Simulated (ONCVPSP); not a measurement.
# Pseudopotential generation for Te: ONCV, PBE

Aim: build the potential from the settings below, then test how well it stands in for the atom: other configurations, scattering, ghost states and the plane-wave cutoff that it needs.

The numbers are computed with ONCVPSP 4.0.1 (PBE, scalar-relativistic, spin-unpolarised reference atom).

**1. The design**

The settings as typed:

```
element                 : tellurium (Te, Z = 52)
type                    : optimised norm-conserving Vanderbilt (ONCV)
frozen core             : [Ar] 3d10
valence charge          : 24
reference configuration : 4s2 4p6 4d10 5s2 5p4
partial waves           : 4s+5s: rc 1.30 bohr, ncon 4, nbas 7, qcut 8.4 1/bohr, 3 projectors, debl 1.9 Ha; 4p+5p: rc 1.60 bohr, ncon 5, nbas 10, qcut 9 1/bohr, 2 projectors; 4d: rc 1.00 bohr, ncon 4, nbas 7, qcut 9.4 1/bohr, 1 projector
local potential         : polynomial inside 0.75 bohr (lpopt 5, dvloc0 4 Ha)
core correction         : Teter function, fcfact 6, rcfact 1.65
```

An earlier all-electron run gives the scale for the radii.

All-electron outer shells of the reference configuration (PBE, scalar-relativistic, ld1.x):

```tsv
shell	level (eV)	outermost node (bohr)	outermost maximum (bohr)
3p	-803.91	0.13	0.29
3d	-560.05	–	0.24
4s	-164.39	0.38	0.70
4p	-114.41	0.38	0.74
4d	-41.65	0.36	0.81
5s	-15.11	0.91	1.80
5p	-5.95	1.00	2.17
```

**2. The generation run**

Contents of Te.dat:

```
# ATOM AND REFERENCE CONFIGURATION
# atsym  z   nc   nv     iexc    psfile
  Te 52.00    6    5        4      upf
#
#   n    l    f
    1    0    2.00
    2    0    2.00
    2    1    6.00
    3    0    2.00
    3    1    6.00
    3    2   10.00
    4    0    2.00
    4    1    6.00
    4    2   10.00
    5    0    2.00
    5    1    4.00
#
# PSEUDOPOTENTIAL AND OPTIMIZATION
# lmax
    2
#
#   l,   rc,      ep,       ncon, nbas, qcut
    0    1.30    0.00    4    7    8.40
    1    1.60    0.00    5   10    9.00
    2    1.00    0.00    4    7    9.40
#
# LOCAL POTENTIAL
# lloc, lpopt,  rc(5),   dvloc0
    4    5    0.75    4.00
#
# VANDERBILT-KLEINMAN-BYLANDER PROJECTORs
# l, nproj, debl
    0    3    1.90
    1    2    1.70
    2    1    1.80
#
# MODEL CORE CHARGE
# icmod, fcfact, rcfact
    3    6.00    1.65
#
# LOG DERIVATIVE ANALYSIS
# epsh1, epsh2, depsh
   -8.00    5.00    0.04
#
# OUTPUT GRID
# rlmax, drl
    6.00    0.01
#
# TEST CONFIGURATIONS
# ncnf
    4
# nvcnf
#   n    l    f
    5
    4    0    2.00
    4    1    6.00
    4    2   10.00
    5    0    2.00
    5    1    3.00
#
    5
    4    0    2.00
    4    1    6.00
    4    2   10.00
    5    0    2.00
    5    1    2.00
#
    5
    4    0    2.00
    4    1    6.00
    4    2   10.00
    5    0    2.00
    5    1    1.00
#
    5
    4    0    2.00
    4    1    6.00
    4    2    9.00
    5    0    2.00
    5    1    5.00
#
```

Command:

```console
$ oncvpsp.x < Te.dat > Te.out
```

The output, Te.out (without the consistency checks and plot data):

```text
ONCVPSP  (Optimized Norm-Conservinng Vanderbilt PSeudopotential)
scalar-relativistic version 4.0.1

#   n    l    f        energy (Ha)
    1    0    2.00    -1.1623554E+03
    2    0    2.00    -1.7824669E+02
    2    1    6.00    -1.6000618E+02
    3    0    2.00    -3.5471808E+01
    3    1    6.00    -2.9543182E+01
    3    2   10.00    -2.0581524E+01
    4    0    2.00    -6.0411404E+00
    4    1    6.00    -4.2044566E+00
    4    2   10.00    -1.5307180E+00
    5    0    2.00    -5.5523108E-01
    5    1    4.00    -2.1877984E-01

Reference configufation results
  iterations    25
  all-electron total energy (Ha)   -6.79448158D+03

Begin loop to  construct optimized pseudo wave functions
and semi-local pseudopoentials for all angular momenta

   Wellstate for l =  0  n =  6
     eigenvalue =   1.3448
     asymptotic potential =   1.8448
     half-point radius =  2.8156

Calculating optimized projector #   1

 for l=   0

    Fraction of norm inside rc  0.966739
    Optimizing pswf for qcut=   8.41 a_B^-1,  ecut=  35.36 Ha
    Residual kinetic energy error=  1.06D-04 Ha

    Energy error per electron        Cutoff
         Ha          eV             Ha
         0.01000     0.27211       22.70
         0.00100     0.02721       29.55
         0.00010     0.00272       35.87
         0.00001     0.00027       76.82

Calculating optimized projector #   2

 for l=   0

    Fraction of norm inside rc  0.104251
    Optimizing pswf for qcut=   8.41 a_B^-1,  ecut=  35.36 Ha
    Residual kinetic energy error=  2.43D-04 Ha

    Energy error per electron        Cutoff
         Ha          eV             Ha
         0.01000     0.27211       21.77
         0.00100     0.02721       30.76
         0.00010     0.00272       49.60
         0.00001     0.00027       95.65

Calculating optimized projector #   3

 for l=   0

    Fraction of norm inside rc  0.081882
    Optimizing pswf for qcut=   8.41 a_B^-1,  ecut=  35.36 Ha
    Residual kinetic energy error=  3.45D-04 Ha

    Energy error per electron        Cutoff
         Ha          eV             Ha
         0.01000     0.27211       22.78
         0.00100     0.02721       32.21
         0.00010     0.00272       45.55
         0.00001     0.00027       86.98

Calculating optimized projector #   1

 for l=   1

    Fraction of norm inside rc  0.986195
    Optimizing pswf for qcut=   8.99 a_B^-1,  ecut=  40.41 Ha
    Residual kinetic energy error=  3.71D-07 Ha

    Energy error per electron        Cutoff
         Ha          eV             Ha
         0.01000     0.27211       22.48
         0.00100     0.02721       28.00
         0.00010     0.00272       32.43
         0.00001     0.00027       36.11

Calculating optimized projector #   2

 for l=   1

    Fraction of norm inside rc  0.112619
    Optimizing pswf for qcut=   8.99 a_B^-1,  ecut=  40.41 Ha
    Residual kinetic energy error=  2.98D-07 Ha

    Energy error per electron        Cutoff
         Ha          eV             Ha
         0.01000     0.27211       17.85
         0.00100     0.02721       23.71
         0.00010     0.00272       28.58
         0.00001     0.00027       32.51

Calculating optimized projector #   1

 for l=   2

    Fraction of norm inside rc  0.591436
    Optimizing pswf for qcut=   9.42 a_B^-1,  ecut=  44.34 Ha
    Residual kinetic energy error=  3.89D-03 Ha

    Energy error per electron        Cutoff
         Ha          eV             Ha
         0.01000     0.27211       40.02
         0.00100     0.02721       71.73
         0.00010     0.00272      154.71
         0.00001     0.00027      180.51

Construct Vanderbilt / Kleinmman-Bylander projectors

B matrix Hermiticity error, ll=   0
   1   2    1.2675E-03
   1   3   -1.4229E-03
   2   3    1.5687E-04

  Orthonormal projector coefficients  4.0997E+01  1.3839E+01  2.7833E+00

B matrix Hermiticity error, ll=   1
   1   2    6.3092E-04

  Orthonormal projector coefficients  1.4310E+01  1.8576E+00

Model core correction analysis
  based on d2Exc/dn_idn_j

d2excae - all-electron derivatives

   -3.656956D-02   -3.356146D-02   -2.640130D-02   -3.000469D-03
   -1.698631D-03
   -3.356156D-02   -3.187116D-02   -2.640960D-02   -3.424943D-03
   -1.752633D-03
   -2.640147D-02   -2.640968D-02   -2.490456D-02   -6.359856D-03
   -3.047846D-03
   -3.000421D-03   -3.424830D-03   -6.359593D-03   -2.459496D-02
   -1.975620D-02
   -1.698642D-03   -1.752616D-03   -3.047756D-03   -1.975592D-02
   -2.089406D-02

d2excps - pseudofunction derivatives with no core correction

   -4.841040D-02   -3.737113D-02   -2.727156D-02   -4.813892D-03
   -2.198974D-03
   -3.737249D-02   -3.506598D-02   -2.849026D-02   -4.005045D-03
   -2.089977D-03
   -2.727185D-02   -2.849035D-02   -2.686689D-02   -6.414671D-03
   -3.186076D-03
   -4.814543D-03   -4.004955D-03   -6.414411D-03   -2.482307D-02
   -1.981089D-02
   -2.199140D-03   -2.089973D-03   -3.185988D-03   -1.981061D-02
   -2.092254D-02

rms 2nd derivative error    2.839418E-03

rmatch, rhocmatch    0.5022   56.7225

Teter function model core charge with specified parameters

d2excps - pseudofunction derivatives with core correction

   -2.601812D-02   -2.492729D-02   -2.090473D-02   -2.274995D-03
   -1.208492D-03
   -2.492726D-02   -2.542369D-02   -2.284577D-02   -2.788072D-03
   -1.374766D-03
   -2.090469D-02   -2.284575D-02   -2.318981D-02   -5.879853D-03
   -2.801092D-03
   -2.274915D-03   -2.787944D-03   -5.879587D-03   -2.449900D-02
   -1.970024D-02
   -1.208477D-03   -1.374736D-03   -2.800999D-03   -1.969996D-02
   -2.086349D-02

rms 2nd derivative error    3.969893E-03

Pseudoatom total energy -270.425969

Diagnostic tests using Vanderbilt-Kleinman-Bylander pseudopotentials
  1 or more projectors used as specified by nproj input data

   l    rcore       rmatch      e in        delta e   norm test  slope test

   0   1.3001055   1.3395795  -6.0411404   0.0000099   1.0003417   1.0003141
   0   1.3001055   1.3395795  -0.5552311   0.0000146   1.0000728   1.0000580
   0   1.3001055   1.3395795   1.3447689   0.0000913   1.0004056   1.0004056

   1   1.6029055   1.6515731  -4.2044566   0.0000071   1.0002745   1.0002523
   1   1.6029055   1.6515731  -0.2187798   0.0000066   1.0000425   1.0000291

   2   1.0052299   1.0357509  -1.5307180  -0.0000172   1.0000015   1.0000411

 Testing for bound ghosts
   n   l    E NL Schr. Eq   E Basis Diag.   E Cutoff

   1   0       -6.041130       -6.041127    156.79
   2   0       -0.555217       -0.513356    156.79

   2   1       -4.204449       -4.204448    195.92
   3   1       -0.218773       -0.183574    195.92

   3   2       -1.530735       -1.527109    181.95

 Testing for highly-localized positive-energy ghosts
       l    <radius>/rc     E Basis Diag.   E Cutoff

       0        0.279373       17.647122    156.79  WARNING - GHOST(+)

Test configuration 0

   n   l     f        eae           eps        diff
   1   0  2.0000-1162.35542702
   2   0  2.0000 -178.24669001
   2   1  6.0000 -160.00617970
   3   0  2.0000  -35.47180848
   3   1  6.0000  -29.54318162
   3   2 10.0000  -20.58152409
   4   0  2.0000   -6.04114043   -6.04113050    9.93D-06
   4   1  6.0000   -4.20445660   -4.20444946    7.14D-06
   4   2 10.0000   -1.53071796   -1.53073514   -1.72D-05
   5   0  2.0000   -0.55523108   -0.55521652    1.46D-05
   5   1  4.0000   -0.21877984   -0.21877324    6.60D-06

    Total energies and differences
      AE_ref= -6.79448158D+03  AE_tst= -6.79448158D+03  dif=  0.00D+00
      PS_ref= -2.70425969D+02  PS_tst= -2.70425969D+02  dif= -5.68D-14
      PSP excitation error=  5.68D-14

Test configuration 1

   n   l     f        eae           eps        diff
   1   0  2.0000-1162.69189848
   2   0  2.0000 -178.58157394
   2   1  6.0000 -160.34125294
   3   0  2.0000  -35.80595409
   3   1  6.0000  -29.87734254
   3   2 10.0000  -20.91568308
   4   0  2.0000   -6.37386034   -6.37403439   -1.74D-04
   4   1  6.0000   -4.53702394   -4.53710098   -7.70D-05
   4   2 10.0000   -1.86233163   -1.86233985   -8.22D-06
   5   0  2.0000   -0.86152193   -0.86151334    8.60D-06
   5   1  3.0000   -0.50283714   -0.50283092    6.22D-06

    Total energies and differences
      AE_ref= -6.79448158D+03  AE_tst= -6.79412405D+03  dif=  3.58D-01
      PS_ref= -2.70425969D+02  PS_tst= -2.70068351D+02  dif=  3.58D-01
      PSP excitation error= -8.67D-05

Test configuration 2

   n   l     f        eae           eps        diff
   1   0  2.0000-1163.08063762
   2   0  2.0000 -178.96723614
   2   1  6.0000 -160.72726474
   3   0  2.0000  -36.19016583
   3   1  6.0000  -30.26158127
   3   2 10.0000  -21.29992836
   4   0  2.0000   -6.75512185   -6.75573490   -6.13D-04
   4   1  6.0000   -4.91791573   -4.91817968   -2.64D-04
   4   2 10.0000   -2.24124864   -2.24123287    1.58D-05
   5   0  2.0000   -1.20225398   -1.20227699   -2.30D-05
   5   1  2.0000   -0.81967105   -0.81967651   -5.47D-06

    Total energies and differences
      AE_ref= -6.79448158D+03  AE_tst= -6.79346532D+03  dif=  1.02D+00
      PS_ref= -2.70425969D+02  PS_tst= -2.69409448D+02  dif=  1.02D+00
      PSP excitation error= -2.57D-04

Test configuration 3

   n   l     f        eae           eps        diff
   1   0  2.0000-1163.51337061
   2   0  2.0000 -179.39520717
   2   1  6.0000 -161.15576470
   3   0  2.0000  -36.61586663
   3   1  6.0000  -30.68732196
   3   2 10.0000  -21.72568818
   4   0  2.0000   -7.17609758   -7.17746430   -1.37D-03
   4   1  6.0000   -5.33824560   -5.33882886   -5.83D-04
   4   2 10.0000   -2.65840698   -2.65836129    4.57D-05
   5   0  2.0000   -1.56894548   -1.56904610   -1.01D-04
   5   1  1.0000   -1.16154976   -1.16159293   -4.32D-05

    Total energies and differences
      AE_ref= -6.79448158D+03  AE_tst= -6.79247682D+03  dif=  2.00D+00
      PS_ref= -2.70425969D+02  PS_tst= -2.68420671D+02  dif=  2.01D+00
      PSP excitation error= -5.39D-04

Test configuration 4

   n   l     f        eae           eps        diff
   1   0  2.0000-1162.67601636
   2   0  2.0000 -178.58670707
   2   1  6.0000 -160.34524593
   3   0  2.0000  -35.79514816
   3   1  6.0000  -29.86657085
   3   2 10.0000  -20.90825384
   4   0  2.0000   -6.31163346   -6.31069940    9.34D-04
   4   1  6.0000   -4.46274959   -4.46236637    3.83D-04
   4   2  9.0000   -1.75855568   -1.75762438    9.31D-04
   5   0  2.0000   -0.62288687   -0.62264004    2.47D-04
   5   1  5.0000   -0.25778353   -0.25776443    1.91D-05

    Total energies and differences
      AE_ref= -6.79448158D+03  AE_tst= -6.79307570D+03  dif=  1.41D+00
      PS_ref= -2.70425969D+02  PS_tst= -2.69020059D+02  dif=  1.41D+00
      PSP excitation error= -3.51D-05
```

Wall time 5.3 s (1 thread of Intel Xeon Platinum 8375C at 2.90GHz, shared host).

Partial waves on a coarse radial grid (AE all-electron, PS pseudo):

```
r (bohr)    4s AE   4s PS    4p AE   4p PS
   0.080   0.5030  0.1897   0.4052  0.0398
   0.160  -0.2625  0.3787  -0.3734  0.1533
   0.240  -0.7643  0.5645  -0.7099  0.3237
   0.320  -0.4700  0.7418  -0.4235  0.5272
   0.400   0.1501  0.9021   0.1112  0.7364
   0.480   0.7280  1.0354   0.6202  0.9254
   0.560   1.1194  1.1321   0.9888  1.0736
   0.640   1.3110  1.1844   1.1977  1.1678
   0.720   1.3459  1.1894   1.2731  1.2043
   0.800   1.2769  1.1484   1.2522  1.1866
   0.880   1.1505  1.0677   1.1709  1.1243
   0.960   1.0000  0.9574   1.0572  1.0303
   1.040   0.8467  0.8301   0.9307  0.9180
   1.120   0.7031  0.6988   0.8040  0.7993
   1.200   0.5751  0.5745   0.6846  0.6834
   1.280   0.4649  0.4648   0.5764  0.5763
   1.360   0.3724  0.3722   0.4811  0.4810
   1.440   0.2960  0.2959   0.3987  0.3986
   1.520   0.2338  0.2338   0.3284  0.3283
   1.600   0.1839  0.1838   0.2694  0.2693
   1.680   0.1439  0.1439   0.2200  0.2200
   1.760   0.1123  0.1122   0.1792  0.1791
   1.840   0.0873  0.0873   0.1455  0.1454
   1.920   0.0678  0.0677   0.1179  0.1178
   2.000   0.0524  0.0524   0.0953  0.0952
   2.080   0.0405  0.0405   0.0769  0.0769
```

Densities times 4π (e/bohr³); a dash where the program caps the true core:

```
r (bohr)  pseudo valence  true core  model core
   0.080           14.41          –       330.4
   0.240           27.43          –       260.5
   0.400           46.92      223.1       160.1
   0.560           56.28      25.03       74.66
   0.720           46.13      2.403       25.11
   0.880           28.38     0.2228       5.481
   1.040           15.05    0.02085       0.591
   1.200           7.666   0.002006    0.006708
   1.360            4.14  0.0001988    0.006992
   1.520           2.498  2.021e-05    0.002203
   1.680           1.681  2.144e-06   2.703e-05
   1.840           1.222      2e-07   0.0003118
   2.000           0.926          0   3.422e-05
```

**3. Transferability, from the output's test configurations**

Energies count from the reference configuration 4s2 4p6 4d10 5s2 5p4; the error is all-electron less pseudo.

| valence configuration | charge | ΔE all-electron (eV) | error AE − PS (meV) |
| --- | --- | --- | --- |
| 4s2 4p6 4d10 5s2 5p3 | +1 | 9.729 | -2.4 |
| 4s2 4p6 4d10 5s2 5p2 | +2 | 27.654 | -7.0 |
| 4s2 4p6 4d10 5s2 5p1 | +3 | 54.552 | -15 |
| 4s2 4p6 4d9 5s2 5p5 | 0 | 38.256 | -1.0 |

**4. Logarithmic derivatives**

Taken from the files of the generation run. The phase is arctan(r·R′/R) of the radial function R, unwrapped, with energies in Ha. A pole is an energy at which the radial function vanishes at the test radius. The pseudo phase is shifted by a multiple of π to meet the all-electron one at the reference energy. Levels narrower than the energy grid can be missing from the poles. The last column is the largest difference on the grid between −0.5 and +0.5 Ha.

```tsv
channel	radius (bohr)	reference (Ha)	poles AE	poles PS	window around the reference with phases within 0.05 rad (Ha)	largest difference near zero (rad)
s	1.32	-0.56	-5.50	-5.50	the whole range	0.000
p	1.62	-0.22	-4.04	-4.04	the whole range	0.000
d	1.02	-1.53	2.87	2.75	the whole range	0.001
```

Phases (rad) along the scan:

```
E (Ha)    d AE    d PS    s AE    s PS
 -7.96   1.115   1.110   1.100   1.100
 -7.24   1.058   1.053   0.797   0.797
 -6.52   0.981   0.975  -0.736  -0.736
 -5.80   0.869   0.863  -1.479  -1.479
 -5.08   0.698   0.691  -1.651  -1.651
 -4.36   0.425   0.416  -1.739  -1.739
 -3.64   0.010   0.002  -1.807  -1.807
 -2.92  -0.471  -0.475  -1.874  -1.874
 -2.20  -0.849  -0.850  -1.954  -1.954
 -1.48  -1.091  -1.091  -2.063  -2.063
 -0.76  -1.245  -1.246  -2.234  -2.234
 -0.04  -1.349  -1.350  -2.533  -2.533
  0.68  -1.424  -1.426  -3.053  -3.053
  1.40  -1.482  -1.485  -3.656  -3.656
  2.12  -1.529  -1.534  -4.051  -4.051
  2.84  -1.569  -1.576  -4.269  -4.269
  3.56  -1.606  -1.614  -4.396  -4.396
  4.28  -1.640  -1.651  -4.479  -4.479
  5.00  -1.673  -1.689  -4.537  -4.537
```

**5. Convergence and ghost test**

From the same output: the cutoffs (Ha) at which the residual kinetic energy of the hardest occupied pseudo-wave falls to 1 and 0.1 mHa per electron are 72 Ha and 155 Ha.

The program's own ghost test: no bound ghost flagged; GHOST(+) flagged for s at 480.2 eV.

Cutoff (Ha) at which the first wave of each channel reaches a given error (Ha per electron):

```
  error     s     p      d
1.0e-02  22.7  22.5   40.0
3.2e-03  26.6  25.3   45.4
1.0e-03  29.6  28.0   71.7
3.2e-04  32.6  30.3  131.6
1.0e-04  35.9  32.4  154.7
3.2e-05  66.2  34.3  169.0
1.0e-05  76.8  36.1  180.5
```

**6. What came out**

| quantity | value |
| --- | --- |
| cutoffs for 1 and 0.1 mHa per electron, occupied waves | 72 Ha and 155 Ha |
| bound ghosts | none found |
| GHOST(+) flags | s at 480 eV |
| largest test error (AE − PS) | -15 meV, for 4s2 4p6 4d10 5s2 5p1 |
| largest phase difference near zero energy, channels read | 0.001 rad |
| rms error of d²Exc/dn², without and with the model core | 2.84 and 3.97 mHa |

In words: The worst unpolarised test, 4s2 4p6 4d10 5s2 5p1, is off by 15 meV on 54.6 eV; by total energies transferability rates as good. By its cutoff, 72 Ha for the looser tolerance, it is very hard. At the looser tolerance the 4d wave is the slowest; 5s needs 31 Ha. The program's ghost test flags no bound state. Near zero energy the phases of the channels with partial waves agree within 0.001 rad. The program also flags highly localised states, GHOST(+) (s). These are tests on the free atom; a crystal test is still owed.
